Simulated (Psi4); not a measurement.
**One shape, several levels: triplet BeF2**

Aim: a comparison of 5 runs (UB3LYP/6-31G*, U-wB97X-V/def2-TZVPPD, UDSD-PBEP86/def2-TZVPPD, UHSE06/def2-TZVPPD, UTPSSh/def2-TZVPPD) of triplet BeF2. 

The results are computed with Psi4 1.11.

## 1. The system as given

BeF2: 3 atoms, total charge 0, spin state triplet. SMILES of the parent species: `[F][Be][F]`. The shape comes from GFN2-xTB, which is rough for such elements, and wasn't checked as a minimum. That shape belongs to the parent species and isn't relaxed for this state.

Bond lengths: Be1–F2 1.369 Å, Be1–F3 1.369 Å. Angles: F2–Be1–F3 179.6°.

## 2. The energy at UB3LYP/6-31G(d) (spherical functions) (run 1)

Input file input.in:

```
memory 1600 MB

molecule {
  0 3
  Be    -0.002860    -0.001640    -0.000220
  F     -0.015000    -0.019520     1.368760
  F      0.017860     0.021150    -1.368540
  units angstrom
  symmetry c1
}

set {
  basis 6-31G*
  reference uks
  puream true
  e_convergence 1e-09
  d_convergence 1e-08
  scf_type pk
  dft_radial_points 99
  dft_spherical_points 590
  maxiter 200
}

energy_value, wavefunction = energy("b3lyp", return_wfn=True)
oeprop(wavefunction, "MAYER_INDICES", "DIPOLE", "WIBERG_LOWDIN_INDICES", title="B3LYP")
print_variables()
```

Run with:

```bash
$ psi4 -i input.in -o input.out -n 1
```

input.out:

```text
[...]
  Running in c1 symmetry.
[...]
  Nuclear repulsion =   43.489081223985380
[...]
  Multiplicity = 3
[...]
  Nalpha       = 12
  Nbeta        = 10
[...]
    Number of basis functions: 42
[...]
   @UKS iter   1:  -214.21628934865333   -3.33113e-01   6.50087e-03 DIIS/ADIIS
[...]
   @UKS iter  13:  -214.24239790654730   -7.67386e-13   3.78184e-09 DIIS
[...]
   @S^2 Observed:                2.006695088E+00
[...]
    Orbital Energies [Eh]
    ---------------------
    Alpha Occupied:
       1A    -24.809555     2A    -24.809259     3A     -4.084020
       4A     -1.287583     5A     -1.280714     6A     -0.577617
       7A     -0.572152     8A     -0.565277     9A     -0.555633
      10A     -0.528587    11A     -0.508915    12A     -0.092367
    Alpha Virtual:
      13A     -0.003605    14A      0.006034    15A      0.131136
      16A      0.257790    17A      0.261713    18A      0.388175
      19A      0.675097    20A      0.803921    21A      0.803932
      22A      0.916307    23A      0.935285    24A      1.138890
      25A      1.166465    26A      1.190188    27A      1.235325
[...]
  @UKS Final Energy:  -214.24239790654730
   => Energetics <=
    Nuclear Repulsion Energy =             43.4890812239853801
    One-Electron Energy =                -383.3335860783887483
    Two-Electron Energy =                 144.8047845212440450
    DFT Exchange-Correlation Energy =     -19.2026775733880015
    Empirical Dispersion Energy =           0.0000000000000000
    VV10 Nonlocal Energy =                  0.0000000000000000
    Total Energy =                       -214.2423979065472963
[...]
 Multipole Moments:
 ------------------------------------------------------------------------------------
     Multipole            Electronic (a.u.)      Nuclear  (a.u.)        Total (a.u.)
 ------------------------------------------------------------------------------------
 L = 1.  Multiply by 2.5417464519 to convert [e a0] to [Debye]
 Dipole X            :         -0.0281342           -0.0020331           -0.0301673
 Dipole Y            :          0.0013726            0.0001357            0.0015083
 Dipole Z            :          0.0000000            0.0000000            0.0000000
 Magnitude           :                                                    0.0302050
[...]
```

It took 13 s on 1 thread of Intel Xeon Platinum 8259CL at 2.50GHz (Skylake/Cascade Lake), shared host; peak memory 0.4 GiB.

## 3. The energy at U-wB97X-V/def2-TZVPPD (run 2)

Input file job.in:

```
memory 1600 mb

molecule geom {
  0 3
  Be    -0.002860    -0.001640    -0.000220
  F     -0.015000    -0.019520     1.368760
  F      0.017860     0.021150    -1.368540
  symmetry c1
}

set {
  basis                def2-TZVPPD
  reference            uks
  puream               true
  e_convergence        1e-09
  d_convergence        1e-08
  scf_type             pk
  dft_radial_points    99
  dft_spherical_points 590
  maxiter              200
}

E = energy("wb97x-v")
print_variables()
```

Run with:

```bash
$ psi4 job.in job.out -n 1
```

job.out:

```text
[...]
  Running in c1 symmetry.
[...]
  Nuclear repulsion =   43.489081223985380
[...]
  Multiplicity = 3
[...]
  Nalpha       = 12
  Nbeta        = 10
[...]
    Number of basis functions: 102
[...]
   @UKS iter   1:  -214.21211471094495   -6.42161e-01   3.25808e-03 DIIS/ADIIS
[...]
   @UKS iter  16:  -214.24732099021162   -1.80194e-11   2.94101e-09 DIIS
[...]
   @S^2 Observed:                2.011359131E+00
[...]
    Orbital Energies [Eh]
    ---------------------
    Alpha Occupied:
       1A    -24.903827     2A    -24.903065     3A     -4.231338
       4A     -1.446641     5A     -1.438162     6A     -0.725160
       7A     -0.717698     8A     -0.710523     9A     -0.699743
      10A     -0.675566    11A     -0.654671    12A     -0.189797
    Alpha Virtual:
      13A      0.022549    14A      0.027528    15A      0.046620
      16A      0.103737    17A      0.105666    18A      0.110716
      19A      0.135057    20A      0.160056    21A      0.163523
      22A      0.169988    23A      0.215865    24A      0.218076
      25A      0.227400    26A      0.335307    27A      0.338857
[...]
  @UKS Final Energy:  -214.24732099021162
   => Energetics <=
    Nuclear Repulsion Energy =             43.4890812239853801
    One-Electron Energy =                -382.6915103315511146
    Two-Electron Energy =                 141.8619851217355858
    DFT Exchange-Correlation Energy =     -17.0004265223190068
    Empirical Dispersion Energy =           0.0000000000000000
    VV10 Nonlocal Energy =                  0.0935495179375734
    Total Energy =                       -214.2473209902116196
[...]
 Multipole Moments:
 ------------------------------------------------------------------------------------
     Multipole            Electronic (a.u.)      Nuclear  (a.u.)        Total (a.u.)
 ------------------------------------------------------------------------------------
 L = 1.  Multiply by 2.5417464519 to convert [e a0] to [Debye]
 Dipole X            :         -0.0410238           -0.0020331           -0.0430568
 Dipole Y            :          0.0030954            0.0001357            0.0032312
 Dipole Z            :         -0.0000000            0.0000000           -0.0000000
 Magnitude           :                                                    0.0431779
[...]
```

Run time: 69 s. Hardware: 1 thread of Intel Xeon Platinum 8259CL at 2.50GHz (Skylake/Cascade Lake), shared host; peak memory 0.73 GiB.

## 4. A single-point energy at UDSD-PBEP86/def2-TZVPPD (density fitting for correlation) (run 3)

Input file bef2.in:

```
memory 1600 mb

molecule system {
  0 3
  Be    -0.002860    -0.001640    -0.000220
  F     -0.015000    -0.019520     1.368760
  F      0.017860     0.021150    -1.368540
  symmetry c1
}

set globals {
  reference            uks
  puream               true
  e_convergence        1e-09
  d_convergence        1e-08
  scf_type             pk
  dft_radial_points    99
  dft_spherical_points 590
  num_frozen_docc      2
  maxiter              200
}

energy_value, wavefunction = energy("dsd-pbep86/def2-TZVPPD", return_wfn=True)
```

Run with:

```bash
$ psi4 bef2.in bef2.out -n 1
```

bef2.out:

```text
[...]
  Running in c1 symmetry.
[...]
  Nuclear repulsion =   43.489081223985380
[...]
  Multiplicity = 3
[...]
  Nalpha       = 12
  Nbeta        = 10
[...]
    Number of basis functions: 102
[...]
   @UKS iter   1:  -213.70756231973982   -7.05927e-01   2.78636e-03 DIIS/ADIIS
[...]
   @UKS iter  18:  -213.74202111821648   -1.79057e-12   6.45517e-09 DIIS
[...]
   @S^2 Observed:                2.041794212E+00
[...]
    Orbital Energies [Eh]
    ---------------------
    Alpha Occupied:
       1A    -25.899757     2A    -25.899126     3A     -4.558474
       4A     -1.617635     5A     -1.609072     6A     -0.790244
       7A     -0.788588     8A     -0.775542     9A     -0.772143
      10A     -0.731892    11A     -0.713814    12A     -0.166872
    Alpha Virtual:
      13A      0.003099    14A      0.007570    15A      0.032867
      16A      0.089012    17A      0.091413    18A      0.095069
      19A      0.119711    20A      0.138881    21A      0.142496
      22A      0.155074    23A      0.198082    24A      0.200332
      25A      0.208283    26A      0.328126    27A      0.330325
[...]
  @UKS Final Energy:  -213.74202111821648
   => Energetics <=
    Nuclear Repulsion Energy =             43.4890812239853801
    One-Electron Energy =                -382.6267771484720583
    Two-Electron Energy =                 132.1222097331385612
    DFT Exchange-Correlation Energy =      -6.7265349268683474
    Empirical Dispersion Energy =           0.0000000000000000
    VV10 Nonlocal Energy =                  0.0000000000000000
    Total Energy =                       -213.7420211182164849
[...]
 Multipole Moments:
 ------------------------------------------------------------------------------------
     Multipole            Electronic (a.u.)      Nuclear  (a.u.)        Total (a.u.)
 ------------------------------------------------------------------------------------
 L = 1.  Multiply by 2.5417464519 to convert [e a0] to [Debye]
 Dipole X            :         -0.0509296           -0.0020331           -0.0529626
 Dipole Y            :         -0.0013378            0.0001357           -0.0012020
 Dipole Z            :         -0.0000000            0.0000000           -0.0000000
 Magnitude           :                                                    0.0529763
[...]
```

Run time: 23 s. Hardware: 1 thread of Intel Xeon Platinum 8259CL at 2.50GHz (Skylake/Cascade Lake), shared host; peak memory 0.63 GiB.

Run 4 isn't shown in full; the table further down has it.

## 5. Energy and forces at UTPSSh/def2-TZVPPD (run 5)

Input file input.json:

```json
{
  "schema_name": "qcschema_input",
  "schema_version": 1,
  "molecule": {
    "schema_name": "qcschema_molecule",
    "schema_version": 2,
    "symbols": ["Be", "F", "F"],
    "geometry": [-0.00540462, -0.00309915, -0.00041574, -0.02834589, -0.03688745, 2.58658153, 0.03375051, 0.03996771, -2.58616579],
    "molecular_charge": 0,
    "molecular_multiplicity": 3,
    "fix_symmetry": "c1"
  },
  "driver": "gradient",
  "model": {
    "method": "tpssh",
    "basis": "def2-TZVPPD"
  },
  "keywords": {
    "reference": "uks",
    "puream": true,
    "e_convergence": 1e-09,
    "d_convergence": 1e-08,
    "scf_type": "pk",
    "dft_radial_points": 99,
    "dft_spherical_points": 590,
    "maxiter": 200,
    "scf_properties": ["MAYER_INDICES", "MULLIKEN_CHARGES", "LOWDIN_CHARGES"]
  }
}
```

Run with:

```bash
$ psi4 --qcschema input.json -n 1 --memory 1600MB
```

stdout:

```text
[...]
  Running in c1 symmetry.
[...]
  Nuclear repulsion =   43.489081251038797
[...]
  Multiplicity = 3
[...]
  Nalpha       = 12
  Nbeta        = 10
[...]
    Number of basis functions: 102
[...]
   @UKS iter   1:  -214.29102146452436   -3.88989e-01   4.03533e-03 ADIIS/DIIS
[...]
   @UKS iter  14:  -214.34445181979368   -1.98952e-12   3.30927e-10 DIIS
[...]
   @S^2 Observed:                2.004986451E+00
[...]
  @UKS Final Energy:  -214.34445181979368
   => Energetics <=
    Nuclear Repulsion Energy =             43.4890812510387974
    One-Electron Energy =                -382.8883133837409787
    Two-Electron Energy =                 146.4960822756596315
    DFT Exchange-Correlation Energy =     -21.4413019627511012
    Empirical Dispersion Energy =           0.0000000000000000
    VV10 Nonlocal Energy =                  0.0000000000000000
    Total Energy =                       -214.3444518197936759
[...]
 Multipole Moments:
 ------------------------------------------------------------------------------------
     Multipole            Electronic (a.u.)      Nuclear  (a.u.)        Total (a.u.)
 ------------------------------------------------------------------------------------
 L = 1.  Multiply by 2.5417464519 to convert [e a0] to [Debye]
 Dipole X            :         -0.0322353           -0.0020331           -0.0342684
 Dipole Y            :          0.0011468            0.0001357            0.0012825
 Dipole Z            :          0.0000000           -0.0000000            0.0000000
 Magnitude           :                                                    0.0342924
[...]
  Mulliken Charges: (a.u.)
   Center  Symbol    Alpha    Beta     Spin     Total
       1    BE     2.77285  1.68282  1.09003 -0.45568
       2     F     4.61388  4.15836  0.45552  0.22776
       3     F     4.61326  4.15882  0.45445  0.22792
   Total alpha = 12.00000, Total beta = 10.00000, Total charge =  0.00000
  Lowdin Charges: (a.u.)
   Center  Symbol    Alpha    Beta     Spin     Total
       1    BE     2.35642  1.61752  0.73891  0.02606
       2     F     4.82196  4.19089  0.63107 -0.01285
       3     F     4.82162  4.19159  0.63002 -0.01321
[...]
  -Total Gradient:
     Atom            X                  Y                   Z
    ------   -----------------  -----------------  -----------------
       1       -0.002371109213    -0.000134935600     0.000000000000
       2       -0.000206600497    -0.078110611295    -0.000000000000
       3        0.002577832029     0.078245630579    -0.000000000000
[...]
```

The result, in JSON:

```text
{
 "driver": "gradient",
 "model": {
  "method": "tpssh",
  "basis": "def2-TZVPPD"
 },
 "success": true,
 "return_result": [-0.0023711092130051523, -0.00013493559957507766, 2.2875624673172906e-13, -0.0002066004969332974, -0.07811061129484212, -1.0962288953468015e-13, 0.002577832029352749, 0.07824563057876874, -7.31461979319926e-14],
 "properties": {
  "calcinfo_nbasis": 102,
  "calcinfo_nmo": 102,
  "calcinfo_nalpha": 12,
  "calcinfo_nbeta": 10,
  "calcinfo_natom": 3,
  "nuclear_repulsion_energy": 43.4890812510388,
  "return_energy": -214.34445181979368,
  "return_gradient": [-0.0023711092130051523, -0.00013493559957507766, 2.2875624673172906e-13, -0.0002066004969332974, -0.07811061129484212, -1.0962288953468015e-13, 0.002577832029352749, 0.07824563057876874, -7.31461979319926e-14],
  "scf_one_electron_energy": -382.888313383741,
  "scf_two_electron_energy": 146.49608227565963,
  "scf_xc_energy": -21.4413019627511,
  "scf_dipole_moment": [-0.03426836377982238, 0.0012825243814769127, 4.294222827493305e-12],
  "scf_total_energy": -214.34445181979368,
  "scf_total_gradient": [-0.0023711092130051523, -0.00013493559957507766, 2.2875624673172906e-13, -0.0002066004969332974, -0.07811061129484212, -1.0962288953468015e-13, 0.002577832029352749, 0.07824563057876874, -7.31461979319926e-14],
  "scf_iterations": 14
 }
}
```

Wall time 62 s (1 thread of Intel Xeon Platinum 8259CL at 2.50GHz (Skylake/Cascade Lake), shared host); peak memory 0.68 GiB.

## 6. All runs side by side

```csv
run,level,properties,frozen core orbitals,energy (Eh),dipole moment (D),HOMO energy (eV),⟨S²⟩,wall time
1,UB3LYP/6-31G* (spherical functions),"(mayer, dipole, wiberg)",0,-214.242398,0.08,-2.51,2.007,13 s
2,U-wB97X-V/def2-TZVPPD,–,0,-214.247321,0.11,-5.16,2.011,69 s
3,UDSD-PBEP86/def2-TZVPPD (density fitting for correlation),–,2,-214.039737,–,-4.54,2.042,23 s
4,UHSE06/def2-TZVPPD,"(mayer, lowdin, wiberg)",0,-214.146943,0.08,-3.29,2.009,51 s
5,UTPSSh/def2-TZVPPD,"(mayer, mulliken, lowdin)",0,-214.344452,0.09,-3.23,2.005,62 s
```

## 7. What came out

```
                                 quantity          value
                      run 5: total energy  -214.34445 Eh
                     run 5: dipole moment         0.09 D
run 5: HOMO energy (highest over α and β)       -3.23 eV
                              run 5: ⟨S²⟩          2.005
          run 5: largest force on an atom     4.026 eV/Å
```

What this shows: Over runs 1, 2, 4, 5 the dipole moment (its size) runs from 0.08 D (UB3LYP/6-31G*) to 0.11 D (U-wB97X-V/def2-TZVPPD). The two ends differ in method and basis. Totals of different functionals can't be ranked against each other. All runs together took 3.6 min, the longest 69 s.
